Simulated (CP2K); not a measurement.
**MPW1K/x2c-SVPall (DKH2, ngrids 4, ri exchange MO) run of InH5O (In(H2O)H3)**

What is the vertical ionisation energy of InH5O (In(H2O)H3) at MPW1K/x2c-SVPall (DKH2, ngrids 4, ri exchange MO)? 

The calculation is run with CP2K 2026.2.

2 further runs of the same task are left out: 2 set aside as unsound or not needed.

### Step 1. The molecule

The species is InH5O (7 atoms), meant as a singlet with charge 0. As SMILES, `[H][In]([H])([H])<-[OH2]`. Geometry: a GFN2-xTB relaxation, a rough one for these elements and not checked as a minimum.

Bond lengths: In1–O2 2.413 Å, O2–H3 0.965 Å, O2–H4 0.964 Å, In1–H5 1.694 Å, In1–H6 1.707 Å, In1–H7 1.696 Å. Angles: In1–O2–H3 112.6°, In1–O2–H4 114.3°, O2–In1–H5 96.7°, O2–In1–H6 91.6°, O2–In1–H7 95.0°, H3–O2–H4 107.9°, H5–In1–H6 118.6°, H5–In1–H7 121.1°, H6–In1–H7 118.4°.

### Step 2. Energy and forces at MPW1K/x2c-SVPall (DKH2, ngrids 4, ri exchange MO)

run.inp reads:

```
&GLOBAL
  PROJECT run
  RUN_TYPE ENERGY_FORCE
  PRINT_LEVEL MEDIUM
&END GLOBAL

&FORCE_EVAL
  METHOD QUICKSTEP
  &DFT
    BASIS_SET_FILE_NAME ./x2c_svpall.basis
    POTENTIAL_FILE_NAME POTENTIAL
    AUTO_BASIS RI_HFX MEDIUM
    &QS
      METHOD GAPW
      EPS_DEFAULT 1.0E-10
    &END QS
    &MGRID
      CUTOFF 220
      REL_CUTOFF 60
      NGRIDS 4
    &END MGRID
    &POISSON
      PERIODIC NONE
      POISSON_SOLVER WAVELET
    &END POISSON
    &SCF
      SCF_GUESS ATOMIC
      EPS_SCF 5.0E-07
      MAX_SCF 30
      &OT
        MINIMIZER DIIS
        PRECONDITIONER FULL_ALL
      &END OT
      &OUTER_SCF
        EPS_SCF 5.0E-07
        MAX_SCF 8
      &END OUTER_SCF
    &END SCF
    &XC
      &XC_FUNCTIONAL
        &HYB_GGA_XC_MPW1K
        &END HYB_GGA_XC_MPW1K
      &END XC_FUNCTIONAL
      &HF
        FRACTION 0.428
        &SCREENING
          EPS_SCHWARZ 1.0E-09
        &END SCREENING
        &MEMORY
          MAX_MEMORY 1050
        &END MEMORY
        &RI
          RI_FLAVOR MO
        &END RI
      &END HF
    &END XC
    &RELATIVISTIC
      METHOD DKH
      DKH_ORDER 2
      TRANSFORMATION ATOM
      POTENTIAL FULL
    &END RELATIVISTIC
    &PRINT
      &MOMENTS
        PERIODIC F
        REFERENCE COM
        MAX_MOMENT 1
      &END MOMENTS
      &MO_CUBES
        NLUMO 3
        NHOMO -1
        WRITE_CUBE F
      &END MO_CUBES
      &HIRSHFELD OFF
      &END HIRSHFELD
    &END PRINT
  &END DFT
  &SUBSYS
    &CELL
      ABC 10 10 10
      PERIODIC NONE
    &END CELL
    &COORD
      UNIT bohr
      In     0.1547686    -0.2279766    -2.0508253
      O      0.1320352    -0.1655022     2.5077800
      H     -1.5429803    -0.3531709     3.2014795
      H      0.8797431     1.3254350     3.2412016
      H      3.3354989    -0.1577732    -2.4102134
      H     -1.4778036     2.5517728    -2.1883784
      H     -1.4812618    -2.9727660    -2.3010439
    &END COORD
    &TOPOLOGY
      &CENTER_COORDINATES
      &END CENTER_COORDINATES
    &END TOPOLOGY
    &KIND In
      BASIS_SET x2c-SVPall
      POTENTIAL ALL
      &POTENTIAL
        10 19 20
        0.50000000 0
      &END POTENTIAL
    &END KIND
    &KIND O
      BASIS_SET x2c-SVPall
      POTENTIAL ALL
    &END KIND
    &KIND H
      BASIS_SET x2c-SVPall
      POTENTIAL ALL
    &END KIND
  &END SUBSYS
  &PRINT
    &FORCES ON
    &END FORCES
  &END PRINT
&END FORCE_EVAL
```

Run with:

```
$ OMP_NUM_THREADS=1 cp2k.psmp -i run.inp > run.out 2>&1
```

The log of the run:

```text
CP2K| version string:                                       CP2K version 2026.2
[...]
 GLOBAL| Method name                                                        CP2K
[...]
 GLOBAL| Run type                                                   ENERGY_FORCE
[...]
 DFT| Spin restricted Kohn-Sham (RKS) calculation                            RKS
 DFT| Multiplicity                                                             1
[...]
 DFT| Charge                                                                   0
[...]
 FUNCTIONAL| HYB_GGA_XC_MPW1K:
[...]
 QS| Method:                                                                GAPW
[...]
 QS| Density cutoff [a.u.]:                                                110.0
[...]
 QS| Relative density cutoff [a.u.]:                                        30.0
[...]
                             - Atoms:                                          7
[...]
                             - Spherical basis functions:                     75
[...]
 Number of electrons:                                                         62
[...]
     1 OT DIIS     0.15E+00    1.9     0.66884509     -5898.6391554810 -5.90E+03
[...]
    10 OT DIIS     0.15E+00    1.2     0.00000013     -6010.1219989533 -2.27E-08
  *** SCF run converged in    10 steps ***
[...]
  Overlap energy of the core charge distribution:               0.00000020493048
  Self energy of the core charge distribution:              -1434.58168012037868
  Core Hamiltonian energy:                                  -5165.00764187038476
  Hartree energy:                                             364.14367502062851
  Exchange-correlation energy:                                -17.61859247968508
  Hartree-Fock Exchange energy:                               -72.18435379736017
[...]
  Dipole moment [Debye]
    X= -0.7305895E+00 Y=  0.1065597E+01 Z=  0.3615149E+01  Total=      3.8390835
[...]
 WARNING : did not converge in ot_eigensolver
 number of iterations          299  exceeded maximum
 current gradient / target gradient   3.7517901960033417E-004  /    1.0000000000000001E-005
[...]
 HOMO - LUMO gap [eV] :    8.465508
[...]
 ENERGY| Total FORCE_EVAL ( QS ) energy [hartree]          -6010.121998953855837
 FORCES| Atomic forces [hartree/bohr]
 FORCES|   Atom     x               y               z               |f|
 FORCES|      1  2.66831767E-03 -1.24077053E-02  3.19933511E-02   3.44186807E-02
 FORCES|      2  1.26089290E-03  3.09496281E-03 -8.54800424E-04   3.44954047E-03
 FORCES|      3  7.08766088E-03  3.64639477E-03 -7.30794895E-04   8.00407350E-03
 FORCES|      4 -5.78929749E-03 -4.91514323E-03 -1.15646819E-03   7.68192796E-03
 FORCES|      5  4.17610431E-03 -4.74342763E-05 -1.56134322E-04   4.17929122E-03
 FORCES|      6 -1.78679744E-03  2.84765351E-03 -9.58907887E-04   3.49589472E-03
 FORCES|      7 -2.06420199E-03 -3.59951454E-03 -5.51282371E-05   4.14975588E-03
 FORCES| Sum     5.55267884E-03 -1.13807862E-02  2.80811171E-02
 FORCES| Total atomic force                                       3.08042801E-02
[...]
```

Run time: 56 s. Hardware: 1 thread of Arm Neoverse V1, shared host; peak memory 0.93 GiB.

### Step 3. The doublet cation at the same level

job.inp reads:

```
&GLOBAL
  PROJECT job
  RUN_TYPE ENERGY_FORCE
  PRINT_LEVEL MEDIUM
&END GLOBAL

&FORCE_EVAL
  METHOD QUICKSTEP
  &DFT
    BASIS_SET_FILE_NAME ./x2c_svpall.basis
    POTENTIAL_FILE_NAME POTENTIAL
    AUTO_BASIS RI_HFX MEDIUM
    CHARGE 1
    MULTIPLICITY 2
    UKS T
    ! Quickstep
    &QS
      METHOD GAPW
      EPS_DEFAULT 1.0E-10
    &END QS
    ! plane-wave cutoff in Ry
    &MGRID
      CUTOFF 220
      REL_CUTOFF 60
      NGRIDS 4
    &END MGRID
    &POISSON
      PERIODIC NONE
      POISSON_SOLVER WAVELET
    &END POISSON
    ! self-consistent field
    &SCF
      SCF_GUESS ATOMIC
      EPS_SCF 5.0E-07
      MAX_SCF 50
      &OT ON
        MINIMIZER DIIS
        PRECONDITIONER FULL_ALL
      &END OT
      &OUTER_SCF
        EPS_SCF 5.0E-07
        MAX_SCF 5
      &END OUTER_SCF
    &END SCF
    ! exchange and correlation
    &XC
      &XC_FUNCTIONAL
        &HYB_GGA_XC_MPW1K
        &END HYB_GGA_XC_MPW1K
      &END XC_FUNCTIONAL
      ! exact exchange
      &HF
        FRACTION 0.428
        &SCREENING
          EPS_SCHWARZ 1.0E-09
          SCREEN_ON_INITIAL_P F
        &END SCREENING
        &INTERACTION_POTENTIAL
          POTENTIAL_TYPE COULOMB
        &END INTERACTION_POTENTIAL
        &MEMORY
          MAX_MEMORY 1050
        &END MEMORY
        &RI
          RI_FLAVOR MO
        &END RI
      &END HF
    &END XC
    &RELATIVISTIC
      METHOD DKH
      DKH_ORDER 2
      TRANSFORMATION ATOM
      POTENTIAL FULL
    &END RELATIVISTIC
    ! extra output
    &PRINT
      &MOMENTS
        PERIODIC F
        REFERENCE COM
        MAX_MOMENT 1
      &END MOMENTS
      &MO_CUBES
        NLUMO 3
        NHOMO -1
        WRITE_CUBE F
      &END MO_CUBES
      &HIRSHFELD OFF
      &END HIRSHFELD
    &END PRINT
  &END DFT
  &SUBSYS
    &CELL
      ABC [angstrom] 10 10 10
      PERIODIC NONE
    &END CELL
    &COORD
      UNIT bohr
      In     0.1547686    -0.2279766    -2.0508253
      O      0.1320352    -0.1655022     2.5077800
      H     -1.5429803    -0.3531709     3.2014795
      H      0.8797431     1.3254350     3.2412016
      H      3.3354989    -0.1577732    -2.4102134
      H     -1.4778036     2.5517728    -2.1883784
      H     -1.4812618    -2.9727660    -2.3010439
    &END COORD
    &TOPOLOGY
      &CENTER_COORDINATES
      &END CENTER_COORDINATES
    &END TOPOLOGY
    &KIND In
      BASIS_SET x2c-SVPall
      POTENTIAL ALL
      &POTENTIAL
        10 19 20
        0.50000000 0
      &END POTENTIAL
    &END KIND
    &KIND O
      BASIS_SET x2c-SVPall
      POTENTIAL ALL
    &END KIND
    &KIND H
      BASIS_SET x2c-SVPall
      POTENTIAL ALL
    &END KIND
  &END SUBSYS
  &PRINT
    &FORCES ON
    &END FORCES
  &END PRINT
&END FORCE_EVAL
```

Run with:

```
$ OMP_NUM_THREADS=1 cp2k.psmp -i job.inp -o job.out
```

The log of the run (excerpt; [...] marks lines left out):

```text
CP2K| version string:                                       CP2K version 2026.2
[...]
 GLOBAL| Method name                                                        CP2K
[...]
 GLOBAL| Run type                                                   ENERGY_FORCE
[...]
 DFT| Spin unrestricted (spin-polarized) Kohn-Sham calculation               UKS
 DFT| Multiplicity                                                             2
[...]
 DFT| Charge                                                                   1
[...]
 FUNCTIONAL| HYB_GGA_XC_MPW1K:
[...]
 QS| Method:                                                                GAPW
[...]
 QS| Density cutoff [a.u.]:                                                110.0
[...]
 QS| Relative density cutoff [a.u.]:                                        30.0
[...]
                             - Atoms:                                          7
[...]
                             - Spherical basis functions:                     75
[...]
 Number of electrons:                                                         31
[...]
     1 OT DIIS     0.15E+00    2.7     0.38510491     -5851.6814524335 -5.85E+03
[...]
    26 OT DIIS     0.15E+00    2.0     0.00000042     -6009.7565341958  5.99E-08
  *** SCF run converged in    26 steps ***
[...]
  Overlap energy of the core charge distribution:               0.00000020493048
  Self energy of the core charge distribution:              -1434.58168012037868
  Core Hamiltonian energy:                                  -5165.22700959773101
  Hartree energy:                                             364.43785141224890
  Exchange-correlation energy:                                -17.44699054165554
  Hartree-Fock Exchange energy:                               -72.06616749392575
[...]
  Dipole moment [Debye]
    X= -0.1592129E+01 Y=  0.2734386E+01 Z=  0.2384065E+01  Total=      3.9617555
[...]
 WARNING : did not converge in ot_eigensolver
 number of iterations          299  exceeded maximum
 current gradient / target gradient   2.0154209208931076E-004  /    1.0000000000000001E-005
[...]
 HOMO - LUMO gap [eV] :    2.949774
[...]
 ENERGY| Total FORCE_EVAL ( QS ) energy [hartree]          -6009.756534176474815
[...]
```

It took 2.8 min on 1 thread of Arm Neoverse V1, shared host; peak memory 1.1 GiB.

### Step 4. Results

Level: MPW1K/x2c-SVPall (DKH2, ngrids 4, ri exchange MO).

```
                                          quantity           value
                       singlet InH5O: total energy  -6010.12200 Eh
                      singlet InH5O: dipole moment          3.84 D
                        singlet InH5O: HOMO energy        -8.35 eV
                        singlet InH5O: LUMO energy         0.12 eV
                      singlet InH5O: HOMO–LUMO gap         8.47 eV
                      doublet cation: total energy  -6009.75653 Eh
doublet cation: HOMO energy (highest over α and β)       -14.40 eV
 doublet cation: LUMO energy (lowest over α and β)       -11.45 eV
                              doublet cation: ⟨S²⟩           0.765
vertical ionisation energy (to the doublet cation)        9.945 eV
```

What this shows: Removing an electron at fixed nuclei costs 9.94 eV (229 kcal/mol). −ε(HOMO) before ionisation, 8.35 eV, is 1.60 eV below this ionisation energy.
